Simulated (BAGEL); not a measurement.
# [CH3BNO2]− (SMILES N#C[BH-](O)O) at HF/cc-pVDZ (density fitting with qzvpp-jkfit)

What is the energy change on altering one bond length of [CH3BNO2]− at HF/cc-pVDZ (density fitting with qzvpp-jkfit)? 

Program for the calculation: BAGEL 1.2.2.

6 further runs of the same task are left out: 6 that didn't finish.

## (1) The molecule

[CH3BNO2]− has 8 atoms, charge -1, and is taken as a singlet. As SMILES, `N#C[BH-](O)O`. Geometry: relaxed at GFN2-xTB. This is one conformer, not always the lowest.

Bond lengths: N1–C2 1.155 Å, C2–B3 1.586 Å, B3–O4 1.501 Å, B3–O5 1.502 Å, B3–H6 1.224 Å, O4–H7 0.957 Å, O5–H8 0.956 Å. Angles: N1–C2–B3 176.4°, C2–B3–O4 109.6°, C2–B3–O5 107.5°, O4–B3–O5 111.1°, C2–B3–H6 109.4°, O4–B3–H6 107.0°, O5–B3–H6 112.2°, B3–O4–H7 106.8°, B3–O5–H8 106.0°.

## (2) A single-point energy at HF/cc-pVDZ (density fitting with qzvpp-jkfit)

Contents of input.json:

```json
{ "bagel": [

{
  "title": "molecule",
  "basis": "cc-pvdz.json",
  "df_basis": "qzvpp-jkfit",
  "angstrom": true,
  "geometry": [
    { "atom": "N", "xyz": [    1.573620,   -1.456890,    1.448180 ] },
    { "atom": "C", "xyz": [    0.859680,   -0.721240,    0.916230 ] },
    { "atom": "B", "xyz": [   -0.040770,    0.331500,    0.143970 ] },
    { "atom": "O", "xyz": [    0.506660,    0.546850,   -1.236450 ] },
    { "atom": "O", "xyz": [   -1.436340,   -0.221500,    0.091390 ] },
    { "atom": "H", "xyz": [    0.008410,    1.410160,    0.720920 ] },
    { "atom": "H", "xyz": [    0.481710,   -0.300990,   -1.680230 ] },
    { "atom": "H", "xyz": [   -1.952960,    0.412120,   -0.404000 ] }
  ]
},
{
  "title": "hf",
  "charge": -1
},
{
  "title": "print",
  "file": "orbitals.molden",
  "orbitals": true
}

]}
```

The basis set cc-pVDZ is read from a file made from the Basis Set Exchange's data (not shown).

The run is started by

```sh
$ BAGEL_NUM_THREADS=1 BAGEL input.json > input.out
```

Log:

```text
* using 1 threads per process

  ===============================================================
  ===============================================================

  *** Geometry ***

  { "atom" : "N", "xyz" : [      2.973711,     -2.753123,      2.736664 ] },
  { "atom" : "C", "xyz" : [      1.624560,     -1.362946,      1.731424 ] },
  { "atom" : "B", "xyz" : [     -0.077044,      0.626444,      0.272064 ] },
  { "atom" : "O", "xyz" : [      0.957449,      1.033397,     -2.336552 ] },
  { "atom" : "O", "xyz" : [     -2.714289,     -0.418574,      0.172702 ] },
  { "atom" : "H", "xyz" : [      0.015893,      2.664816,      1.362341 ] },
  { "atom" : "H", "xyz" : [      0.910300,     -0.568789,     -3.175175 ] },
  { "atom" : "H", "xyz" : [     -3.690560,      0.778794,     -0.763449 ] },

  Number of auxiliary basis functions:      435

  Since a DF basis is specified, we compute 2- and 3-index integrals:
    o Being stored without compression. Storage requirement is 0.025 GB

  Number of basis functions:       85
  Number of electrons      :       37

    * METHOD: MOLECULE                             0.19

  *** RHF ***

  === Nuclear Repulsion ===
   142.8156377001

      * DIIS with orbital gradients will be used.

  === RHF iteration (cc-pvdz.json) ===
      0       -268.22634824          0.02075983           0.05
      1       -268.46716136          0.01471916           0.04
      2       -268.59791591          0.00197598           0.05
      3       -268.60013883          0.00108741           0.05
      4       -268.60079747          0.00022504           0.05
      5       -268.60083547          0.00005603           0.04
      6       -268.60083894          0.00001802           0.04
      7       -268.60083941          0.00000223           0.05
      8       -268.60083942          0.00000081           0.05
      9       -268.60083942          0.00000033           0.04
     10       -268.60083942          0.00000016           0.04
     11       -268.60083942          0.00000006           0.04
     12       -268.60083942          0.00000003           0.04
     13       -268.60083942          0.00000002           0.04
     14       -268.60083942          0.00000001           0.04
    * SCF iteration converged.

    * Permanent dipole moment:
           (    0.693782,    -0.078387,     0.901712) a.u.

    * METHOD: HF                                   0.81

    * METHOD: PRINT                                0.02

  ===============================================================
```

Run time: 1.1 s. Hardware: 1 thread of Arm Neoverse V1, shared host; peak memory 0.1 GiB.

## (3) The distorted shape at the same level

Contents of hf.json:

```json
{ "bagel" : [

{
  "title" : "molecule",
  "basis" : "cc-pvdz.json",
  "df_basis" : "qzvpp-jkfit",
  "angstrom" : "true",
  "geometry" : [
    { "atom" : "N", "xyz" : [       1.680730,      -1.567257,       1.527987 ] },
    { "atom" : "C", "xyz" : [       0.859680,      -0.721240,       0.916230 ] },
    { "atom" : "B", "xyz" : [      -0.040770,       0.331500,       0.143970 ] },
    { "atom" : "O", "xyz" : [       0.506660,       0.546850,      -1.236450 ] },
    { "atom" : "O", "xyz" : [      -1.436340,      -0.221500,       0.091390 ] },
    { "atom" : "H", "xyz" : [       0.008410,       1.410160,       0.720920 ] },
    { "atom" : "H", "xyz" : [       0.481710,      -0.300990,      -1.680230 ] },
    { "atom" : "H", "xyz" : [      -1.952960,       0.412120,      -0.404000 ] }
  ]
},

{ "title" : "hf", "charge" : -1 },

{ "title" : "print", "file" : "orbitals.molden", "orbitals" : "true" }

]}
```

The basis set cc-pVDZ is read from a file made from the Basis Set Exchange's data (not shown).

The run is started by

```sh
$ BAGEL_NUM_THREADS=1 BAGEL hf.json > hf.out
```

Log:

```text
* using 1 threads per process

  ===============================================================
  ===============================================================

  *** Geometry ***

  { "atom" : "N", "xyz" : [      3.176119,     -2.961686,      2.887477 ] },
  { "atom" : "C", "xyz" : [      1.624560,     -1.362946,      1.731424 ] },
  { "atom" : "B", "xyz" : [     -0.077044,      0.626444,      0.272064 ] },
  { "atom" : "O", "xyz" : [      0.957449,      1.033397,     -2.336552 ] },
  { "atom" : "O", "xyz" : [     -2.714289,     -0.418574,      0.172702 ] },
  { "atom" : "H", "xyz" : [      0.015893,      2.664816,      1.362341 ] },
  { "atom" : "H", "xyz" : [      0.910300,     -0.568789,     -3.175175 ] },
  { "atom" : "H", "xyz" : [     -3.690560,      0.778794,     -0.763449 ] },

  Number of auxiliary basis functions:      435

  Since a DF basis is specified, we compute 2- and 3-index integrals:
    o Being stored without compression. Storage requirement is 0.025 GB

  Number of basis functions:       85
  Number of electrons      :       37

    * METHOD: MOLECULE                             0.19

  *** RHF ***

  === Nuclear Repulsion ===
   139.0515640040

      * DIIS with orbital gradients will be used.

  === RHF iteration (cc-pvdz.json) ===
      0       -268.15693473          0.02117518           0.05
      1       -268.36134682          0.01735711           0.05
      2       -268.53104986          0.00334551           0.05
      3       -268.53647793          0.00174970           0.05
      4       -268.53837670          0.00024890           0.05
      5       -268.53843932          0.00007781           0.05
      6       -268.53844797          0.00003004           0.05
      7       -268.53844981          0.00000605           0.05
      8       -268.53844987          0.00000314           0.04
      9       -268.53844989          0.00000162           0.05
     10       -268.53844989          0.00000081           0.05
     11       -268.53844989          0.00000057           0.05
     12       -268.53844989          0.00000035           0.05
     13       -268.53844989          0.00000017           0.05
     14       -268.53844989          0.00000008           0.05
     15       -268.53844989          0.00000003           0.05
     16       -268.53844989          0.00000001           0.05
     17       -268.53844989          0.00000001           0.05
    * SCF iteration converged.

    * Permanent dipole moment:
           (    0.809980,    -0.207719,     0.998757) a.u.

    * METHOD: HF                                   0.98

    * METHOD: PRINT                                0.02

  ===============================================================
```

Run time: 1.3 s. Hardware: 1 thread of Arm Neoverse V1, shared host; peak memory 0.1 GiB.

## (4) Summary of results

At HF/cc-pVDZ (density fitting with qzvpp-jkfit):

```
                                                              quantity          value
                                             first shape: total energy  -268.60084 Eh
                                              first shape: HOMO energy       -5.99 eV
                                              first shape: LUMO energy        9.73 eV
    first shape: HOMO–LUMO gap (to an unbound level, set by the basis)       15.72 eV
                                         distorted shape: total energy  -268.53845 Eh
                                          distorted shape: HOMO energy       -5.67 eV
                                          distorted shape: LUMO energy        9.02 eV
distorted shape: HOMO–LUMO gap (to an unbound level, set by the basis)       14.69 eV
     energy change with the N1–C2 bond stretched from 1.155 to 1.328 Å       1.698 eV
```

In words: With the N1–C2 bond stretched from 1.155 to 1.328 Å the energy rises by 1.70 eV (164 kJ/mol). The first shape isn't relaxed at this level, so the change isn't measured from a minimum.
